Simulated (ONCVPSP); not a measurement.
# Nickel: generating and testing an ONCV potential

Aim: build the potential from the settings below, then test how well it stands in for the atom: other configurations, scattering, ghost states and the plane-wave cutoff that it needs.

The numbers are computed with ONCVPSP 4.0.1 (PBE, scalar-relativistic, spin-unpolarised reference atom).

## (1) Starting point

The settings as typed:

```json
{
 "element": "nickel (Ni, Z = 28)",
 "type": "optimised norm-conserving Vanderbilt (ONCV)",
 "frozen core": "[Ne]",
 "valence charge": "18",
 "reference configuration": "3s2 3p6 3d8 4s2",
 "partial waves": "3s+4s: rc 1.45 bohr, ncon 4, nbas 8, qcut 7 1/bohr, 2 projectors; 3p: rc 0.80 bohr, ncon 3, nbas 7, qcut 9.2 1/bohr, 3 projectors, debl 1.3 Ha; 3d: rc 1.05 bohr, ncon 4, nbas 8, qcut 12.6 1/bohr, 3 projectors, debl 1.1 Ha",
 "local potential": "polynomial inside 0.60 bohr (lpopt 5, dvloc0 1 Ha)",
 "core correction": "not asked for"
}
```

The outer shells as boxes (Hund's rule for the drawing; the calculation is spin-unpolarised):

```
[Ne] core
3s [↑↓]
3p [↑↓][↑↓][↑↓]
3d [↑↓][↑↓][↑↓][↑ ][↑ ]
4s [↑↓]
```

An earlier all-electron run gives the scale for the radii.

All-electron outer shells of the reference configuration (PBE, scalar-relativistic, ld1.x):

```tsv
shell	level (eV)	outermost node (bohr)	outermost maximum (bohr)
2p	-844.68	–	0.16
3s	-111.06	0.30	0.64
3p	-71.39	0.27	0.65
3d	-8.87	–	0.63
4s	-5.64	0.92	2.24
4p	-1.22	1.00	3.17
```

## (2) Generation

File Ni.dat:

```
# ATOM AND REFERENCE CONFIGURATION
# atsym  z   nc   nv     iexc    psfile
  Ni 28.00    3    4        4      upf
#
#   n    l    f
    1    0    2.00
    2    0    2.00
    2    1    6.00
    3    0    2.00
    3    1    6.00
    3    2    8.00
    4    0    2.00
#
# PSEUDOPOTENTIAL AND OPTIMIZATION
# lmax
    2
#
#   l,   rc,      ep,       ncon, nbas, qcut
    0    1.45    0.00    4    8    7.00
    1    0.80    0.00    3    7    9.20
    2    1.05    0.00    4    8   12.60
#
# LOCAL POTENTIAL
# lloc, lpopt,  rc(5),   dvloc0
    4    5    0.60    1.00
#
# VANDERBILT-KLEINMAN-BYLANDER PROJECTORs
# l, nproj, debl
    0    2    1.00
    1    3    1.30
    2    3    1.10
#
# MODEL CORE CHARGE
# icmod, fcfact, rcfact
    0    0.00    0.00
#
# LOG DERIVATIVE ANALYSIS
# epsh1, epsh2, depsh
   -6.00    5.00    0.04
#
# OUTPUT GRID
# rlmax, drl
    6.00    0.01
#
# TEST CONFIGURATIONS
# ncnf
    4
# nvcnf
#   n    l    f
    4
    3    0    2.00
    3    1    6.00
    3    2    8.00
    4    0    1.00
#
    4
    3    0    2.00
    3    1    6.00
    3    2    8.00
    4    0    0.00
#
    4
    3    0    2.00
    3    1    6.00
    3    2    7.00
    4    0    0.00
#
    4
    3    0    2.00
    3    1    5.00
    3    2    8.00
    4    0    2.00
#
```

Started as:

```
$ oncvpsp.x < Ni.dat > Ni.out
```

What the program wrote to Ni.out (without the consistency checks and plot data):

```text
ONCVPSP  (Optimized Norm-Conservinng Vanderbilt PSeudopotential)
scalar-relativistic version 4.0.1

#   n    l    f        energy (Ha)
    1    0    2.00    -3.0179302E+02
    2    0    2.00    -3.6081658E+01
    2    1    6.00    -3.1041524E+01
    3    0    2.00    -4.0813551E+00
    3    1    6.00    -2.6234603E+00
    3    2    8.00    -3.2611809E-01
    4    0    2.00    -2.0737762E-01

Reference configufation results
  iterations    31
  all-electron total energy (Ha)   -1.52053716D+03

Begin loop to  construct optimized pseudo wave functions
and semi-local pseudopoentials for all angular momenta

Calculating optimized projector #   1

 for l=   0

    Fraction of norm inside rc  0.981227
    Optimizing pswf for qcut=   7.01 a_B^-1,  ecut=  24.57 Ha
    Residual kinetic energy error=  2.38D-06 Ha

    Energy error per electron        Cutoff
         Ha          eV             Ha
         0.01000     0.27211       12.17
         0.00100     0.02721       15.70
         0.00010     0.00272       18.65
         0.00001     0.00027       21.55

Calculating optimized projector #   2

 for l=   0

    Fraction of norm inside rc  0.070351
    Optimizing pswf for qcut=   7.01 a_B^-1,  ecut=  24.57 Ha
    Residual kinetic energy error=  3.05D-05 Ha

    Energy error per electron        Cutoff
         Ha          eV             Ha
         0.01000     0.27211        8.40
         0.00100     0.02721       11.82
         0.00010     0.00272       15.12
         0.00001     0.00027       56.80

WARNING wellstate: negative energy specified for n= 4 l=  1
WARNING scattering state with energy  0.25000000
WARNING will be used for the first projector

   Wellstate for l =  1  n =  4
     eigenvalue =   0.2500
     asymptotic potential =   0.7500
     half-point radius =  3.2685

   Wellstate for l =  1  n =  5
     eigenvalue =   1.5500
     asymptotic potential =   2.0500
     half-point radius =  3.3393

Calculating optimized projector #   1

 for l=   1

    Fraction of norm inside rc  0.587153
    Optimizing pswf for qcut=   9.18 a_B^-1,  ecut=  42.13 Ha
    Residual kinetic energy error=  3.88D-04 Ha

    Energy error per electron        Cutoff
         Ha          eV             Ha
         0.01000     0.27211       30.68
         0.00100     0.02721       38.53
         0.00010     0.00272      145.29
         0.00001     0.00027      344.41

Calculating optimized projector #   2

 for l=   1

    Fraction of norm inside rc  0.038517
    Optimizing pswf for qcut=   9.18 a_B^-1,  ecut=  42.13 Ha
    Residual kinetic energy error=  5.83D-05 Ha

    Energy error per electron        Cutoff
         Ha          eV             Ha
         0.01000     0.27211       23.48
         0.00100     0.02721       32.54
         0.00010     0.00272       40.04
         0.00001     0.00027      101.45

Calculating optimized projector #   3

 for l=   1

    Fraction of norm inside rc  0.032206
    Optimizing pswf for qcut=   9.18 a_B^-1,  ecut=  42.13 Ha
    Residual kinetic energy error=  7.43D-05 Ha

    Energy error per electron        Cutoff
         Ha          eV             Ha
         0.01000     0.27211       24.37
         0.00100     0.02721       33.24
         0.00010     0.00272       40.70
         0.00001     0.00027      106.75

   Wellstate for l =  2  n =  4
     eigenvalue =   0.7739
     asymptotic potential =   1.2739
     half-point radius =  3.4883

   Wellstate for l =  2  n =  5
     eigenvalue =   1.8739
     asymptotic potential =   2.3739
     half-point radius =  3.6813

Calculating optimized projector #   1

 for l=   2

    Fraction of norm inside rc  0.635555
    Optimizing pswf for qcut=  12.59 a_B^-1,  ecut=  79.27 Ha
    Residual kinetic energy error=  2.61D-04 Ha

    Energy error per electron        Cutoff
         Ha          eV             Ha
         0.01000     0.27211       62.32
         0.00100     0.02721       73.07
         0.00010     0.00272      132.99
         0.00001     0.00027      223.52

Calculating optimized projector #   2

 for l=   2

    Fraction of norm inside rc  0.085219
    Optimizing pswf for qcut=  12.59 a_B^-1,  ecut=  79.27 Ha
    Residual kinetic energy error=  8.62D-05 Ha

    Energy error per electron        Cutoff
         Ha          eV             Ha
         0.01000     0.27211       55.22
         0.00100     0.02721       68.15
         0.00010     0.00272       78.46
         0.00001     0.00027      128.38

Calculating optimized projector #   3

 for l=   2

    Fraction of norm inside rc  0.055102
    Optimizing pswf for qcut=  12.59 a_B^-1,  ecut=  79.27 Ha
    Residual kinetic energy error=  1.52D-04 Ha

    Energy error per electron        Cutoff
         Ha          eV             Ha
         0.01000     0.27211       56.47
         0.00100     0.02721       70.37
         0.00010     0.00272       81.23
         0.00001     0.00027      119.32

Construct Vanderbilt / Kleinmman-Bylander projectors

B matrix Hermiticity error, ll=   0
   1   2    4.1037E-04

  Orthonormal projector coefficients  2.0760E+01  2.0465E+00

B matrix Hermiticity error, ll=   1
   1   2    3.6699E-04
   1   3   -5.2382E-04
   2   3    4.9884E-05

  Orthonormal projector coefficients  6.5527E+01  1.5089E+01  2.4659E+00

B matrix Hermiticity error, ll=   2
   1   2    1.2807E-04
   1   3   -2.2690E-04
   2   3    4.9149E-05

  Orthonormal projector coefficients -1.2315E+03 -7.8670E+00 -4.6912E+00

Pseudoatom total energy -169.453048

Diagnostic tests using Vanderbilt-Kleinman-Bylander pseudopotentials
  1 or more projectors used as specified by nproj input data

   l    rcore       rmatch      e in        delta e   norm test  slope test

   0   1.4520967   1.4961855  -4.0813551   0.0000049   1.0002186   1.0001893
   0   1.4520967   1.4961855  -0.2073776   0.0000027   1.0000273   1.0000207

   1   0.8031477   0.8275330  -2.6234603   0.0000393   1.0002028   1.0003482
   1   0.8031477   0.8275330   0.2500000   0.0001614   1.0005063   1.0005063
   1   0.8031477   0.8275330   1.5500000   0.0001218   1.0005918   1.0005918

   2   1.0512465   1.0831647  -0.3261181  -0.0000014   1.0001409   1.0001519
   2   1.0512465   1.0831647   0.7738819  -0.0000040   1.0002886   1.0002886
   2   1.0512465   1.0831647   1.8738819  -0.0000033   1.0003590   1.0003590

 Testing for bound ghosts
   n   l    E NL Schr. Eq   E Basis Diag.   E Cutoff

   1   0       -4.081350       -4.081348    125.68
   2   0       -0.207375       -0.131763    125.68

   2   1       -2.623421       -2.617567    468.13

       2                    -1044.361397    400.81  WARNING - GHOST(-)
   3   2       -0.326120       -0.310694    400.81

 Testing for highly-localized positive-energy ghosts
       l    <radius>/rc     E Basis Diag.   E Cutoff

       0        0.831505        7.228840    125.68  WARNING - GHOST(+)

       1        0.775857      326.754867    468.13  WARNING - GHOST(+)

Test configuration 0

   n   l     f        eae           eps        diff
   1   0  2.0000 -301.79302479
   2   0  2.0000  -36.08165790
   2   1  6.0000  -31.04152425
   3   0  2.0000   -4.08135507   -4.08135020    4.87D-06
   3   1  6.0000   -2.62346029   -2.62342104    3.93D-05
   3   2  8.0000   -0.32611809   -0.32611951   -1.42D-06
   4   0  2.0000   -0.20737762   -0.20737492    2.70D-06

    Total energies and differences
      AE_ref= -1.52053716D+03  AE_tst= -1.52053716D+03  dif=  0.00D+00
      PS_ref= -1.69453048D+02  PS_tst= -1.69453048D+02  dif= -1.08D-12
      PSP excitation error=  1.08D-12

Test configuration 1

   n   l     f        eae           eps        diff
   1   0  2.0000 -302.12970706
   2   0  2.0000  -36.41105929
   2   1  6.0000  -31.37153017
   3   0  2.0000   -4.41610021   -4.41568646    4.14D-04
   3   1  6.0000   -2.95872329   -2.95859839    1.25D-04
   3   2  8.0000   -0.65871516   -0.65886583   -1.51D-04
   4   0  1.0000   -0.48450941   -0.48444011    6.93D-05

    Total energies and differences
      AE_ref= -1.52053716D+03  AE_tst= -1.52019455D+03  dif=  3.43D-01
      PS_ref= -1.69453048D+02  PS_tst= -1.69110419D+02  dif=  3.43D-01
      PSP excitation error= -1.81D-05

Test configuration 2

   n   l     f        eae           eps        diff
   1   0  2.0000 -302.52322818
   2   0  2.0000  -36.79354193
   2   1  6.0000  -31.75492161
   3   0  2.0000   -4.80484065   -4.80398037    8.60D-04
   3   1  6.0000   -3.34774717   -3.34756747    1.80D-04
   3   2  8.0000   -1.04241554   -1.04282079   -4.05D-04

    Total energies and differences
      AE_ref= -1.52053716D+03  AE_tst= -1.51955692D+03  dif=  9.80D-01
      PS_ref= -1.69453048D+02  PS_tst= -1.68472858D+02  dif=  9.80D-01
      PSP excitation error=  5.21D-05

Test configuration 3

   n   l     f        eae           eps        diff
   1   0  2.0000 -303.27509033
   2   0  2.0000  -37.56643301
   2   1  6.0000  -32.52586860
   3   0  2.0000   -5.53382286   -5.53694683   -3.12D-03
   3   1  6.0000   -4.06840434   -4.06908725   -6.83D-04
   3   2  7.0000   -1.72953876   -1.72916926    3.70D-04

    Total energies and differences
      AE_ref= -1.52053716D+03  AE_tst= -1.51818005D+03  dif=  2.36D+00
      PS_ref= -1.69453048D+02  PS_tst= -1.67095733D+02  dif=  2.36D+00
      PSP excitation error= -2.01D-04

Test configuration 4

   n   l     f        eae           eps        diff
   1   0  2.0000 -302.59436246
   2   0  2.0000  -36.77440340
   2   1  6.0000  -31.74610675
   3   0  2.0000   -4.71125229   -4.71656308   -5.31D-03
   3   1  5.0000   -3.24625706   -3.24541070    8.46D-04
   3   2  8.0000   -0.91121179   -0.91184951   -6.38D-04
   4   0  2.0000   -0.55467192   -0.55469953   -2.76D-05

    Total energies and differences
      AE_ref= -1.52053716D+03  AE_tst= -1.51761471D+03  dif=  2.92D+00
      PS_ref= -1.69453048D+02  PS_tst= -1.66530089D+02  dif=  2.92D+00
      PSP excitation error= -5.08D-04
```

Run time: 6.4 s. Hardware: 1 thread, shared host.

The projector energies used in the p channel were -2.623, 0.250, 1.550 Ha; the program set a typed value aside.

Partial waves on a coarse radial grid (AE all-electron, PS pseudo):

| r (bohr) | 3d AE | 3d PS | 3s AE | 3s PS |
| --- | --- | --- | --- | --- |
| 0.072 | 0.0442 | 0.0083 | -0.0215 | 0.2280 |
| 0.145 | 0.2035 | 0.0628 | -0.6571 | 0.4490 |
| 0.217 | 0.4100 | 0.1883 | -0.5583 | 0.6477 |
| 0.290 | 0.6079 | 0.3835 | -0.0752 | 0.8216 |
| 0.362 | 0.7640 | 0.6088 | 0.4482 | 0.9602 |
| 0.435 | 0.8759 | 0.8226 | 0.8696 | 1.0637 |
| 0.507 | 0.9438 | 0.9794 | 1.1373 | 1.1280 |
| 0.580 | 0.9762 | 1.0641 | 1.2706 | 1.1557 |
| 0.652 | 0.9809 | 1.0776 | 1.2982 | 1.1490 |
| 0.725 | 0.9658 | 1.0396 | 1.2543 | 1.1125 |
| 0.798 | 0.9374 | 0.9770 | 1.1666 | 1.0518 |
| 0.870 | 0.9009 | 0.9146 | 1.0575 | 0.9744 |
| 0.942 | 0.8597 | 0.8618 | 0.9402 | 0.8859 |
| 1.015 | 0.8155 | 0.8154 | 0.8221 | 0.7905 |
| 1.088 | 0.7705 | 0.7704 | 0.7105 | 0.6944 |
| 1.160 | 0.7266 | 0.7265 | 0.6098 | 0.6028 |
| 1.232 | 0.6839 | 0.6838 | 0.5197 | 0.5172 |
| 1.305 | 0.6422 | 0.6421 | 0.4392 | 0.4387 |
| 1.378 | 0.6024 | 0.6024 | 0.3694 | 0.3693 |
| 1.450 | 0.5653 | 0.5652 | 0.3103 | 0.3102 |
| 1.522 | 0.5302 | 0.5301 | 0.2597 | 0.2596 |
| 1.595 | 0.4967 | 0.4967 | 0.2162 | 0.2162 |
| 1.668 | 0.4653 | 0.4653 | 0.1795 | 0.1795 |
| 1.740 | 0.4363 | 0.4363 | 0.1492 | 0.1492 |
| 1.812 | 0.4092 | 0.4091 | 0.1238 | 0.1237 |
| 1.885 | 0.3834 | 0.3834 | 0.1022 | 0.1022 |

## (3) The configuration tests of the same run

The tests as a table, with energies relative to 3s2 3p6 3d8 4s2.

| valence configuration | charge | ΔE all-electron (eV) | error AE − PS (meV) |
| --- | --- | --- | --- |
| 3s2 3p6 3d8 4s1 | +1 | 9.323 | -0.5 |
| 3s2 3p6 3d8 4s0 | +2 | 26.674 | +1.4 |
| 3s2 3p6 3d7 4s0 | +3 | 64.140 | -5.5 |
| 3s2 3p5 3d8 4s2 | +1 | 79.524 | -14 |

## (4) Scattering by logarithmic derivatives

Taken from the files of the generation run. The phase is arctan(r·R′/R) of the radial function R, unwrapped, with energies in Ha. A pole is an energy at which the radial function vanishes at the test radius. The pseudo phase is shifted by a multiple of π to meet the all-electron one at the reference energy. Levels narrower than the energy grid can be missing from the poles. The last column is the largest difference on the grid between −0.5 and +0.5 Ha.

```tsv
channel	radius (bohr)	reference (Ha)	poles AE	poles PS	window around the reference with phases within 0.05 rad (Ha)	largest difference near zero (rad)
s	1.47	-0.21	-3.85	-3.85	the whole range	0.001
p	0.81	-2.62	3.95	3.95	the whole range	0.000
d	1.06	-0.33	1.58	1.58	the whole range	0.000
```

Phases (rad) along the scan:

| E (Ha) | s AE | s PS | p AE | p PS |
| --- | --- | --- | --- | --- |
| -5.96 | 1.237 | 1.237 | 0.081 | 0.081 |
| -5.40 | 1.167 | 1.167 | -0.162 | -0.162 |
| -4.84 | 0.971 | 0.971 | -0.406 | -0.406 |
| -4.28 | -0.815 | -0.816 | -0.626 | -0.626 |
| -3.72 | -1.636 | -1.636 | -0.809 | -0.809 |
| -3.16 | -1.778 | -1.778 | -0.955 | -0.955 |
| -2.60 | -1.862 | -1.862 | -1.070 | -1.070 |
| -2.04 | -1.942 | -1.942 | -1.161 | -1.161 |
| -1.48 | -2.039 | -2.039 | -1.235 | -1.235 |
| -0.92 | -2.181 | -2.181 | -1.295 | -1.295 |
| -0.36 | -2.416 | -2.416 | -1.345 | -1.345 |
| 0.20 | -2.833 | -2.833 | -1.388 | -1.388 |
| 0.76 | -3.432 | -3.434 | -1.424 | -1.424 |
| 1.32 | -3.923 | -3.926 | -1.456 | -1.456 |
| 1.88 | -4.204 | -4.208 | -1.485 | -1.485 |
| 2.44 | -4.364 | -4.369 | -1.511 | -1.511 |
| 3.00 | -4.464 | -4.471 | -1.534 | -1.534 |
| 3.56 | -4.533 | -4.542 | -1.556 | -1.556 |
| 4.12 | -4.584 | -4.596 | -1.577 | -1.577 |
| 4.68 | -4.624 | -4.641 | -1.597 | -1.597 |

## (5) Convergence and ghost test

Read off the output, the cutoffs (Ha) at which the residual kinetic energy of the hardest occupied pseudo-wave falls to 1 and 0.1 mHa per electron: 73 Ha and 145 Ha.

The program's own ghost test: GHOST(-) flagged for d at -28418.5 eV; GHOST(+) flagged for s at 196.7 eV, p at 8891.5 eV.

Cutoff (Ha) at which the first wave of each channel reaches a given error (Ha per electron):

| error | s | p | d |
| --- | --- | --- | --- |
| 1.0e-02 | 12.2 | 30.7 | 62.3 |
| 3.2e-03 | 14.0 | 34.7 | 67.6 |
| 1.0e-03 | 15.7 | 38.5 | 73.1 |
| 3.2e-04 | 17.3 | 44.4 | 78.1 |
| 1.0e-04 | 18.6 | 145.3 | 133.0 |
| 3.2e-05 | 19.9 | 248.9 | 202.6 |
| 1.0e-05 | 21.6 | 344.4 | 223.5 |

## (6) What came out

| quantity | value |
| --- | --- |
| cutoffs for 1 and 0.1 mHa per electron, occupied waves | 73 Ha and 145 Ha |
| bound ghosts | d at -28418.52 eV |
| GHOST(+) flags | s at 197 eV, p at 8891 eV |
| largest test error (AE − PS) | -14 meV, for 3s2 3p5 3d8 4s2 |
| largest phase difference near zero energy, channels read | 0.001 rad |
| projector energies reset by the program | p: -2.623, 0.250, 1.550 Ha |

What this shows: A bound ghost (d) makes it unfit for use: electrons can fall into a state that the atom doesn't have. The worst unpolarised test, 3s2 3p5 3d8 4s2, is off by 14 meV on 79.5 eV; by total energies transferability rates as good. Atomic tests can pass in spite of a ghost, since they solve only for the levels asked. It counts as very hard, with 73 Ha needed at the looser tolerance. At the looser tolerance the 3d wave is the slowest; 3p needs 39 Ha. Near zero energy the phases of the channels with partial waves agree within 0.001 rad. The program also flags highly localised states, GHOST(+) (s, p).
